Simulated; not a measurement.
**Si2N2H8 (SMILES N[SiH2][SiH2]N): MP2/6-31G(d) (spherical functions)**

What is the vertical ionisation energy of Si2N2H8 at MP2/6-31G* (spherical functions)? 

The calculation is run with an electronic-structure code.

41 further runs of the same task are left out: 41 set aside as unsound or not needed. Runs told in other sessions of the task aren't counted.

## (1) The structure to begin with

The species is Si2N2H8 (12 atoms), meant as a singlet with charge 0. SMILES: `N[SiH2][SiH2]N`. Geometry: relaxed at PBE0-D4/def2-TZVP. This is one conformer, not always the lowest.

Bond lengths: N1–Si2 1.729 Å, Si2–Si3 2.351 Å, Si3–N4 1.729 Å, N1–H5 1.009 Å, N1–H6 1.008 Å, Si2–H7 1.497 Å, Si2–H8 1.490 Å, Si3–H9 1.497 Å, Si3–H10 1.490 Å, N4–H11 1.009 Å, N4–H12 1.008 Å. Some angles: N1–Si2–Si3 104.4°, Si2–Si3–N4 104.4°, N1–Si2–H7 115.8°, N1–Si2–H8 107.8°, Si3–Si2–H7 110.7°, Si3–Si2–H8 112.5°, Si2–N1–H5 117.6°, Si2–N1–H6 120.2°, Si2–Si3–H9 110.7°, Si2–Si3–H10 112.5°.

## (2) A single-point energy at MP2/6-31G(d) (spherical functions)

Contents of input.yaml:

```yaml
basis:
  gaussian: {orbitals: 6-31G_st_-spherical.json}
crystal:
  periodic: [false, false, false]
  atoms:
    - {symbol: N, position_ang: [-1.097900, 1.361200, -0.600700]}
    - {symbol: Si, position_ang: [0.237500, 1.274800, 0.494900]}
    - {symbol: Si, position_ang: [0.906400, -0.977600, 0.422600]}
    - {symbol: N, position_ang: [-0.305600, -1.754400, -0.535700]}
    - {symbol: H, position_ang: [-1.011200, 0.880200, -1.483000]}
    - {symbol: H, position_ang: [-1.608700, 2.223300, -0.711100]}
    - {symbol: H, position_ang: [1.390800, 2.179400, 0.189700]}
    - {symbol: H, position_ang: [-0.252100, 1.681300, 1.841800]}
    - {symbol: H, position_ang: [1.090200, -1.519500, 1.806200]}
    - {symbol: H, position_ang: [2.216100, -1.161900, -0.262900]}
    - {symbol: H, position_ang: [-1.268400, -1.510600, -0.360100]}
    - {symbol: H, position_ang: [-0.219800, -2.731700, -0.767700]}
correlation: {method: mp2, frozen_orbitals: {H: 0, "N": 1, Si: 5}}
accuracy: high
```

The basis set 6-31G* is read from a file made from the Basis Set Exchange's data (not shown).

Command:

```
$ dft run input.yaml --threads 1 --pin off --max-ram 2610MiB --events-out events.jsonl --progress --plain --runs-dir runs
```

Standard output:

```text
Warning: RAYON_NUM_THREADS=1 ignored (pool sized by the plan → 1); use --threads N
Functional definition: HF
  name "HF"
  exchange = exact_x
  correlation = 0
1921 factors; integrals over basis functions are off by at most 3.9e-9 eV
mean field evaluation 1: about -18810.5642 eV, gradient 3.9e1 eV
mean field evaluation 2: about -18810.7051 eV, gradient 3.9e1 eV
mean field evaluation 4: about -18814.3112 eV, gradient 3.1e0 eV
mean field evaluation 8: about -18814.3544 eV, gradient 8.1e-2 eV
mean field -18814.35442155 eV, -691.4147721645 hartree, gradient 3.6e-8 eV, S^2 0.000000; 0 other end points of the search recorded, 0 dependent functions left out
12 core orbitals not correlated: weight in the atoms' cores, before any rotation towards them, 1.000 or more for the frozen orbitals, at most 0.000 for the correlated occupied ones
reference -18814.35442155 eV, -691.4147721645 hartree; 13, 13 occupied and 55, 55 virtual orbitals, 1921 factors
second order -13.16742004 eV of doubles, -0.00000000 eV of singles
Total energy: -18827.52184159 eV, -691.8986659258 hartree
```

Run time: 3.3 s. Hardware: 1 thread of Intel Xeon 6975P-C (Granite Rapids), shared host; peak memory 0.23 GiB.

## (3) The doublet cation, same level

Contents of job.yaml:

```yaml
crystal:
  periodic: [false, false, false]
  atoms:
    - {symbol: "N", position_ang: [-1.097900, 1.361200, -0.600700]}
    - {symbol: Si, position_ang: [0.237500, 1.274800, 0.494900]}
    - {symbol: Si, position_ang: [0.906400, -0.977600, 0.422600]}
    - {symbol: "N", position_ang: [-0.305600, -1.754400, -0.535700]}
    - {symbol: H, position_ang: [-1.011200, 0.880200, -1.483000]}
    - {symbol: H, position_ang: [-1.608700, 2.223300, -0.711100]}
    - {symbol: H, position_ang: [1.390800, 2.179400, 0.189700]}
    - {symbol: H, position_ang: [-0.252100, 1.681300, 1.841800]}
    - {symbol: H, position_ang: [1.090200, -1.519500, 1.806200]}
    - {symbol: H, position_ang: [2.216100, -1.161900, -0.262900]}
    - {symbol: H, position_ang: [-1.268400, -1.510600, -0.360100]}
    - {symbol: H, position_ang: [-0.219800, -2.731700, -0.767700]}
basis:
  gaussian: {orbitals: 6-31G_st_-spherical.json}
total_charge: 1
magnetization: {spin_polarized: true, initial_magnetization: 1}
correlation: {method: mp2, frozen_orbitals: {H: 0, "N": 1, Si: 5}}
accuracy: high
```

The basis set 6-31G* is read from a file made from the Basis Set Exchange's data (not shown).

Command:

```
$ dft run job.yaml --threads 1 --pin off --max-ram 2610MiB --events-out events.jsonl --progress --plain --runs-dir runs
```

Standard output, cut to the lines that bear on the results:

```text
Warning: RAYON_NUM_THREADS=1 ignored (pool sized by the plan → 1); use --threads N
[... 2 set-up lines as earlier in the session ...]
[...]
1920 factors; integrals over basis functions are off by at most 3.9e-9 eV
[...]
mean field -18805.94015884 eV, -691.1055537133 hartree, gradient 2.3e-8 eV, S^2 0.764487; 10 other end points of the search recorded, 0 dependent functions left out
12 core orbitals not correlated: weight in the atoms' cores, before any rotation towards them, 1.000 or more for the frozen orbitals, at most 0.000 for the correlated occupied ones
reference -18805.94015884 eV, -691.1055537133 hartree; 13, 12 occupied and 55, 56 virtual orbitals, 1920 factors
second order -12.13176309 eV of doubles, -0.00000000 eV of singles
Total energy: -18818.07192193 eV, -691.5513877835 hartree
```

It took 7.2 s on 1 thread of Intel Xeon 6975P-C (Granite Rapids), shared host; peak memory 0.38 GiB.

## (4) Results

At MP2/6-31G* (spherical functions), 12 core orbitals frozen:

| quantity | value |
| --- | --- |
| singlet Si2N2H8: total energy | -691.89867 Eh |
| singlet Si2N2H8: correlation energy (12 core orbitals frozen) | -483.9 mEh |
| doublet cation: total energy | -691.55139 Eh |
| doublet cation: correlation energy (12 core orbitals frozen) | -445.8 mEh |
| doublet cation: ⟨S²⟩ of the reference determinant | 0.764 |
| vertical ionisation energy (to the doublet cation) | 9.450 eV |

**Reading.** Removing an electron at fixed nuclei costs 9.45 eV (218 kcal/mol).
